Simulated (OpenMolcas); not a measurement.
# A workflow on B

Wanted: a series of 9 runs (ROHF/def2-SVP, CASSCF(3,4)/def2-SVP, CASPT2(3,4)/def2-SVP, CASPT2[IPEA 0](3,4)/def2-SVP, SC-NEVPT2(3,4)/def2-SVP, PC-NEVPT2(3,4)/def2-SVP, MC-PDFT[tPBE](3,4)/def2-SVP, MC-PDFT[ftPBE](3,4)/def2-SVP, and more) of B. 

The results are computed with OpenMolcas 26.06.

88 further runs of the same task are left out: 88 set aside as unsound or not needed.

## Step 1: The energy at ROHF/def2-SVP (run 1)

step1.input

```
&gateway
 baslib
 $CurrDir
 coord
 1
 angstrom
 B        0.000000       0.000000       0.000000
 basis
 def2-SVP
 group
 NoSym

&seward

&scf
 uhf
 spin
 2
 prorbitals
 1 2

&rasscf
 fileorb
 $Project.UnaOrb
 spin
 2
 nactel
 1 0 0
 inactive
 2
 ras2
 1
 outorbitals
 Canonical
 orblisting
 Few
```

The basis set def2-SVP is read from a file made from the Basis Set Exchange's data (not shown).

The run is started by

```sh
$ export MOLCAS_MEM=1860
$ pymolcas step1.input > step1.log
```

What it wrote:

```text
--- Start Module: gateway ---
[...]
--- Stop Module: gateway /rc=_RC_ALL_IS_WELL_ ---
[...]
      Basis functions           14
[...]
--- Start Module: scf ---
[...]
       Convergence after   8 Iterations
[...]
::    Total SCF energy                                -24.5005548242
[...]
      Total spin, S                                     0.5028143485
[...]
--- Stop Module: scf /rc=_RC_ALL_IS_WELL_ ---
--- Start Module: rasscf ---
[...]
      Number of active orbitals                  1
[...]
      Spin quantum number                      0.5
[...]
      Active orbitals                            1
[...]
      Number of CSFs                             1
[...]
      Number of root(s) required                 1
[...]
      Convergence after  7 iterations
[...]
      printout of CI-coefficients larger than  0.05 for root  1
      energy=     -24.497578
      conf/sym  1     Coeff  Weight
             1  u   1.00000 1.00000
      Natural orbitals and occupation numbers for root  1
      sym 1:   1.000000
      ************************************************************************************************************************
      *                                                    Final results                                                     *
[...]
::    RASSCF root number  1 Total energy:    -24.49757764
[...]
      Total electronic charge=    5.000000
      Total            charge=    0.000000
[...]
      Dipole Moment (debye):
      Origin of the operator (angstrom)=    0.0000    0.0000    0.0000
                   X=  4.0722E-16               Y=  5.1574E-16               Z=  5.4175E-16           Total=  8.5165E-16
      Quadrupole Moment (debye*angstrom):
[...]
--- Stop Module: rasscf /rc=_RC_ALL_IS_WELL_ ---
[...]
```

Wall time 3.9 s (1 thread of Intel Xeon Platinum 8259CL at 2.50GHz (Skylake/Cascade Lake), shared host); peak memory 0.37 GiB.

## Step 2: The B atom: a single-point energy at CASSCF(3,4)/def2-SVP (run 2)

step2.input

```
* B CASSCF
&GATEWAY
BasLib
$CurrDir
Coord
1
angstrom
B        0.000000       0.000000       0.000000
Basis
def2-SVP
Group
NoSym
&SEWARD
&RASSCF
FileOrb
$CurrDir/step1.RasOrb
Spin
2
Nactel
3 0 0
Inactive
1
Ras2
4
OrbListing
Few
```

The basis set def2-SVP is read from a file made from the Basis Set Exchange's data (not shown).

Run the same way, it converges to -24.53167 Eh (log not shown).

Runs 3 to 8 aren't shown in full; the table further down has their settings and results.

## Step 3: The B atom: the energy at MRCI(3,4)/def2-SVP (run 9)

step9.input

```
&gateway
  baslib = $CurrDir
  coord
  1
  angstrom
  B        0.000000       0.000000       0.000000
  basis = def2-SVP
  group = NoSym

&seward

&rasscf
  fileorb = $CurrDir/step2.RasOrb
  spin = 2
  nactel = 3 0 0
  inactive = 1
  ras2 = 4
  orblisting = Few

&motra
  lumorb
  frozen = 1

&guga
  electrons = 3
  spin = 2
  inactive = 0
  active = 4
  ciall = 1

&mrci
  sdci
```

The basis set def2-SVP is read from a file made from the Basis Set Exchange's data (not shown).

The run is started by

```sh
$ export MOLCAS_MEM=1860
$ pymolcas step9.input > step9.log
```

What it wrote:

```text
--- Start Module: gateway ---
[...]
--- Stop Module: gateway /rc=_RC_ALL_IS_WELL_ ---
[...]
      Basis functions           14
[...]
      Number of active orbitals                  4
[...]
      Spin quantum number                      0.5
[...]
      Active orbitals                            4
[...]
      Number of CSFs                            20
[...]
      Number of root(s) required                 1
[...]
      Convergence after  4 iterations
[...]
      printout of CI-coefficients larger than  0.05 for root  1
      energy=     -24.531665
      conf/sym  1111     Coeff  Weight
             1  2u00  -0.97112 0.94308
            15  0u20  -0.16871 0.02846
            18  0u02  -0.16871 0.02846
      Natural orbitals and occupation numbers for root  1
      sym 1:   1.886151   1.000000   0.056925   0.056925
      ************************************************************************************************************************
      *                                                    Final results                                                     *
[...]
::    RASSCF root number  1 Total energy:    -24.53166521
[...]
      Dipole Moment (debye):
      Origin of the operator (angstrom)=    0.0000    0.0000    0.0000
                   X= -7.2725E-15               Y=  7.0026E-15               Z= -5.1748E-15           Total=  1.1345E-14
      Quadrupole Moment (debye*angstrom):
[...]
       (But an ACPF correction will be computed)
       USE THE DEFAULT ACPF G-VALUE GFAC=  0.66666666666666663
[...]
                      CI ENERGY:   -24.55872657
[...]
                ACPF CORRECTION:    -0.00017207
[...]
      Total electronic charge=    5.000000
      Total            charge=    0.000000
[...]
     ACPF CORRECTION:     -0.00017207
[...]
  CI State   1     Total energy:    -24.55872657     QDav:     -0.00052286     QACPF:     -0.00017207
[...]
```

It took 2.4 s on 1 thread of Intel Xeon Platinum 8259CL at 2.50GHz (Skylake/Cascade Lake), shared host; peak memory 0.37 GiB.

## Step 4: The series

```csv
run,level,active rule,inactive,energy (Eh),dipole moment (D) of the reference,wall time
1,ROHF/def2-SVP,–,–,-24.497578,0.00,3.9 s
2,"CASSCF(3,4)/def2-SVP",full valence,1,-24.531665,0.00,2.6 s
3,"CASPT2(3,4)/def2-SVP",full valence,1,-24.551362,0.00,2.4 s
4,"CASPT2[IPEA 0](3,4)/def2-SVP",full valence,1,-24.554062,0.00,2.8 s
5,"SC-NEVPT2(3,4)/def2-SVP",full valence,1,-24.551458,0.00,3.3 s
6,"PC-NEVPT2(3,4)/def2-SVP",full valence,1,-24.551497,0.00,2.5 s
7,"MC-PDFT[tPBE](3,4)/def2-SVP",full valence,1,-24.585077,0.00,2.9 s
8,"MC-PDFT[ftPBE](3,4)/def2-SVP",full valence,1,-24.594698,0.00,2.6 s
9,"MRCI(3,4)/def2-SVP",full valence,1,-24.558727,0.00,2.4 s
```

## Step 5: Summary of results

```
                                     quantity         value
                  B atom, run 9: total energy  -24.55873 Eh
B atom, run 9: dipole moment (CASSCF density)        0.00 D
```

Below the ROHF energy at the same shape and in the same basis (def2-SVP): CASSCF(3,4) -34.1 mEh; CASPT2(3,4) -53.8 mEh; CASPT2[IPEA 0](3,4) -56.5 mEh; SC-NEVPT2(3,4) -53.9 mEh; PC-NEVPT2(3,4) -53.9 mEh; MRCI(3,4) -61.1 mEh. Active-space methods hold only the correlation inside their space unless a perturbation or CI step follows. All runs together took 26 s, the longest 3.9 s.
